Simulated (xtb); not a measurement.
# GFN2-xTB run of GeSi3NH9 (SMILES [SiH3]N1[SiH2][GeH2][SiH2]1)

Aim: the energy change on altering one bond length of GeSi3NH9 at GFN2-xTB, from 2 runs. 

The calculation is run with xtb 6.7.1.

16 further runs of the same task are left out: 16 set aside as unsound or not needed.

## (1) The structure to begin with

GeSi3NH9 has 14 atoms, charge 0, and is taken as a singlet. SMILES: `[SiH3]N1[SiH2][GeH2][SiH2]1`. The shape comes from GFN2-xTB, which is rough for such elements, and wasn't checked as a minimum.

Bond lengths: Si1–N2 1.732 Å, N2–Si3 1.759 Å, Si3–Ge4 2.347 Å, N2–Si5 1.759 Å, Ge4–Si5 2.348 Å, Si1–H6 1.462 Å, Si1–H7 1.462 Å, Si1–H8 1.467 Å, Si3–H9 1.467 Å, Si3–H10 1.466 Å, Ge4–H11 1.519 Å, Ge4–H12 1.519 Å, Si5–H13 1.466 Å, Si5–H14 1.467 Å. Some angles: Si1–N2–Si3 123.9°, Si1–N2–Si5 123.9°, Si3–N2–Si5 112.1°, N2–Si3–Ge4 85.5°, Si3–Ge4–Si5 76.8°, N2–Si5–Ge4 85.5°, N2–Si1–H6 107.2°, N2–Si1–H7 107.2°, N2–Si1–H8 109.6°, N2–Si3–H9 110.1°.

## (2) Energy and gradient at GFN2-xTB

Contents of .CHRG:

```
0
```

Contents of .UHF:

```
0
```

Contents of mol.xyz:

```xyz
14

Si    -0.68903000     2.07568000    -0.38030000
N     -0.11532000     0.46778000    -0.08898000
Si     0.28565000    -0.15754000     1.50543000
Ge     0.72851000    -2.17966000     0.39947000
Si     0.02711000    -0.76367000    -1.33684000
H     -0.07284000     2.94313000     0.62223000
H     -0.28191000     2.44118000    -1.73608000
H     -2.15013000     2.10763000    -0.25774000
H     -0.87815000    -0.06086000     2.39331000
H      1.38220000     0.62736000     2.07983000
H      2.13022000    -2.76408000     0.39496000
H     -0.06934000    -3.42733000     0.73675000
H      0.97843000    -0.31823000    -2.35999000
H     -1.27539000    -0.99141000    -1.97205000
```

On the command line:

```
$ xtb mol.xyz --gfn 2 --grad > xtb.out 2> xtb.err
```

The program printed:

```text
* xtb version 6.7.1
[...]
          :  # basis functions                  53          :
[...]
          :  # electrons                        30          :
[...]
          :  Hamiltonian                  GFN2-xTB          :
[...]
          :  net charge                          0          :
          :  unpaired electrons                  0          :
[...]
   *** convergence criteria satisfied after 14 iterations ***
[...]
         ::                     SUMMARY                     ::
         :::::::::::::::::::::::::::::::::::::::::::::::::::::
         :: total energy             -14.683044149402 Eh    ::
         :: gradient norm              0.000352569600 Eh/a0 ::
         :: HOMO-LUMO gap              3.727373125940 eV    ::
         ::.................................................::
         :: SCC energy               -14.806587452895 Eh    ::
         :: -> isotropic ES            0.052471597900 Eh    ::
         :: -> anisotropic ES         -0.000176871125 Eh    ::
         :: -> anisotropic XC          0.003544430437 Eh    ::
         :: -> dispersion             -0.013540646272 Eh    ::
         :: repulsion energy           0.123543303492 Eh    ::
         :: add. restraining           0.000000000000 Eh    ::
         :: total charge              -0.000000000000 e     ::
         :::::::::::::::::::::::::::::::::::::::::::::::::::::
[...]
        15        2.0000           -0.3554951              -9.6735 (HOMO)
        16                         -0.2185167              -5.9461 (LUMO)
[...]
     #   Z          covCN         q      C6AA      α(0)
     1  14          3.810     0.500    96.840    18.826
     2   7          2.484    -0.541    34.692     8.747
     3  14          3.989     0.483    97.100    18.843
     4  32          3.759    -0.030   172.575    23.580
     5  14          3.989     0.483    97.103    18.844
     6   1          0.919    -0.124     6.487     3.983
     7   1          0.919    -0.124     6.484     3.983
     8   1          0.917    -0.118     6.238     3.906
     9   1          0.917    -0.110     5.934     3.810
    10   1          0.918    -0.108     5.864     3.787
    11   1          0.933    -0.045     3.965     3.114
    12   1          0.933    -0.047     4.007     3.130
    13   1          0.917    -0.108     5.869     3.789
    14   1          0.917    -0.110     5.934     3.810
[...]
     #   Z sym  total        # sym  WBO       # sym  WBO       # sym  WBO
 ---------------------------------------------------------------------------
     1  14      3.712 --     2      1.053     6      0.891     7      0.891
                             8      0.887
     2   7      3.284 --     1      1.053     3      1.005     5      1.005
     3  14      3.644 --     2      1.005     9      0.868    10      0.868
                             4      0.786
     4  32      3.527 --    12      0.868    11      0.867     5      0.786
                             3      0.786
     5  14      3.643 --     2      1.005    14      0.868    13      0.868
                             4      0.786
     6   1      0.985 --     1      0.891
     7   1      0.985 --     1      0.891
     8   1      0.986 --     1      0.887
     9   1      0.988 --     3      0.868
[...]
molecular dipole:
                 x           y           z       tot (Debye)
 q only:        0.064      -0.274       0.054
   full:       -0.120       0.213      -0.032       0.626
molecular quadrupole (traceless):
[...]
          | TOTAL ENERGY              -14.683044149402 Eh   |
          | GRADIENT NORM               0.000352569600 Eh/α |
          | HOMO-LUMO GAP               3.727373125940 eV   |
           -------------------------------------------------
[...]
```

Standard error:

```text
normal termination of xtb
```

Wall time 0.03 s (1 thread of Arm Neoverse V2, shared host).

## (3) The distorted shape

Contents of mol.coord:

```
$coord
     -2.200986694065      3.501568022625      0.248119150437  si
     -1.116831919106      0.463077386840      0.798634165063  n
     -0.359108434915     -0.718606153411      3.811632395428  si
      0.477775676637     -4.539859144540      1.721670890637  ge
     -0.847678227176     -1.864025849331     -1.559479476812  si
     -1.036556353332      5.140810949432      2.142626282158  h
     -1.431641394207      4.192262921176     -2.313933734808  h
     -4.962065534756      3.561944772307      0.479723984271  h
     -2.558371698754     -0.535907431683      5.489482426961  h
      1.713070747044      0.764639881807      4.897091081413  h
      3.126623682786     -5.644252886293      1.713148225815  h
     -1.029942311896     -6.897613738452      2.359037717950  h
      1.848964732118     -0.601367544640     -4.459734756856  h
     -3.309046504501     -2.294392076953     -2.759852408436  h
$end
```

On the command line:

```
$ xtb mol.coord --grad --json --parallel 1 > mol.out 2> xtb.err
```

The program printed:

```text
* xtb version 6.7.1
[...]
          :  # basis functions                  53          :
[...]
          :  # electrons                        30          :
[...]
          :  Hamiltonian                  GFN2-xTB          :
[...]
          :  net charge                          0          :
          :  unpaired electrons                  0          :
[...]
   *** convergence criteria satisfied after 16 iterations ***
[...]
         ::                     SUMMARY                     ::
         :::::::::::::::::::::::::::::::::::::::::::::::::::::
         :: total energy             -14.633086003023 Eh    ::
         :: gradient norm              0.062012797060 Eh/a0 ::
         :: HOMO-LUMO gap              3.051598586355 eV    ::
         ::.................................................::
         :: SCC energy               -14.747611065920 Eh    ::
         :: -> isotropic ES            0.055335550850 Eh    ::
         :: -> anisotropic ES         -0.000713675983 Eh    ::
         :: -> anisotropic XC          0.003644914818 Eh    ::
         :: -> dispersion             -0.015365554699 Eh    ::
         :: repulsion energy           0.114525062897 Eh    ::
         :: add. restraining           0.000000000000 Eh    ::
         :: total charge               0.000000000000 e     ::
         :::::::::::::::::::::::::::::::::::::::::::::::::::::
[...]
        15        2.0000           -0.3595658              -9.7843 (HOMO)
        16                         -0.2474216              -6.7327 (LUMO)
[...]
     #   Z          covCN         q      C6AA      α(0)
     1  14          3.810     0.503    96.759    18.818
     2   7          2.484    -0.533    34.414     8.712
     3  14          3.989     0.488    96.985    18.832
     4  32          3.759    -0.020   172.335    23.564
     5  14          3.083     0.513   159.281    27.270
     6   1          0.919    -0.122     6.388     3.953
     7   1          0.919    -0.115     6.110     3.866
     8   1          0.917    -0.117     6.215     3.899
     9   1          0.917    -0.108     5.853     3.784
    10   1          0.918    -0.107     5.813     3.771
    11   1          0.933    -0.040     3.844     3.066
    12   1          0.933    -0.039     3.821     3.056
    13   1          0.011    -0.232    33.747    10.622
    14   1          0.917    -0.073     4.715     3.396
[...]
     #   Z sym  total        # sym  WBO       # sym  WBO       # sym  WBO
 ---------------------------------------------------------------------------
     1  14      3.698 --     2      1.030     7      0.894     6      0.891
                             8      0.886
     2   7      3.301 --     1      1.030     5      1.015     3      1.003
     3  14      3.643 --     2      1.003    10      0.866     9      0.866
                             4      0.776
     4  32      3.586 --    11      0.866    12      0.861     5      0.799
                             3      0.776
     5  14      3.542 --     2      1.015    14      0.847     4      0.799
                            13      0.757
     6   1      0.985 --     1      0.891
     7   1      0.987 --     1      0.894
     8   1      0.986 --     1      0.886
     9   1      0.987 --     3      0.866
[...]
molecular dipole:
                 x           y           z       tot (Debye)
 q only:       -0.436      -0.455       0.635
   full:       -0.694      -0.003       0.698       2.502
molecular quadrupole (traceless):
[...]
          | TOTAL ENERGY              -14.633086003023 Eh   |
          | GRADIENT NORM               0.062012797060 Eh/α |
          | HOMO-LUMO GAP               3.051598586355 eV   |
           -------------------------------------------------
[...]
```

Standard error:

```text
normal termination of xtb
```

It took 0.03 s on 1 thread of Arm Neoverse V2, shared host.

## (4) Outcome

Level: GFN2-xTB.

| quantity | value |
| --- | --- |
| first shape: total energy | -14.68304 Eh |
| first shape: dipole moment | 0.63 D |
| first shape: HOMO energy | -9.67 eV |
| first shape: LUMO energy | -5.95 eV |
| first shape: HOMO–LUMO gap | 3.73 eV |
| first shape: dispersion energy | -35.55 kJ/mol |
| first shape: largest force on an atom | 0.009 eV/Å |
| first shape: mean polarisability (D4 model) | 122.2 bohr³ |
| distorted shape: total energy | -14.63309 Eh |
| distorted shape: dipole moment | 2.50 D |
| distorted shape: HOMO energy | -9.78 eV |
| distorted shape: LUMO energy | -6.73 eV |
| distorted shape: HOMO–LUMO gap | 3.05 eV |
| distorted shape: dispersion energy | -40.34 kJ/mol |
| distorted shape: largest force on an atom | 2.394 eV/Å |
| distorted shape: mean polarisability (D4 model) | 136.6 bohr³ |
| energy change with the Si5–H13 bond stretched from 1.466 to 2.200 Å | 1.359 eV |

**Reading.** With the Si5–H13 bond stretched from 1.466 to 2.200 Å the energy rises by 1.36 eV (31 kcal/mol). Mulliken charges (first shape) run from -0.54 on N2 to +0.50 on Si1.
